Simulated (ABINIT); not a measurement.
A run of ABINIT 10.8.3 (patched build):

Contents of run.abi:

```
# Datasets: one volume each
ndtset 7
getwfk -1
scalecart1 3*0.9795861087
scalecart2 3*0.9864848297
scalecart3 3*0.9932883884
scalecart4 3*1.0000000000
scalecart5 3*1.0066227096
scalecart6 3*1.0131594038
scalecart7 3*1.0196128224

# Pseudopotentials
pp_dirpath "./"
pseudos "Ru.GGA_PBE-JTH.xml, Ir.GGA_PBE-JTH.xml"

# Structure
acell 2.75768628 2.75768628 3.89973641 Angstrom
rprim
     1.0000000000     0.0000000000     0.0000000000
     0.0000000000     1.0000000000     0.0000000000
     0.0000000000     0.0000000000     1.0000000000
ntypat 2
znucl 44 77
natom 2
typat 1 2
xred
     0.0000000000     0.0000000000     0.0000000000
     0.5000000000     0.5000000000     0.5000000000

# Plane-wave basis
ecut 16.0
pawecutdg 32.0
pawxcdev 0

# k points
kptopt 1
ngkpt 10 10 7
nshiftk 1
shiftk 0.0 0.0 0.0

# Exchange and correlation
ixc 11

# Bands and occupations
nband 20
occopt 3
tsmear 0.00183747

# SCF cycle
nstep 100
tolvrs 1.0e-9

# Output
iomode 3
prtwf 1
prtden 0
prteig 0
prtebands 0
enunit 2
```

Potentials or basis: JTH PAW PBE v2.0.

Command:

```console
$ abinit run.abi > log 2>&1
```

Hardware: 1 thread of Arm Neoverse V1 (shared host).

Estimate the wall time of this run.

Wall time 3.5 min on 1 thread of Arm Neoverse V1, with other jobs on the host, peak memory 0.16 GiB. Counts: scf iterations 79, mpi ranks 1, k points 84, bands 20, plane waves 594.
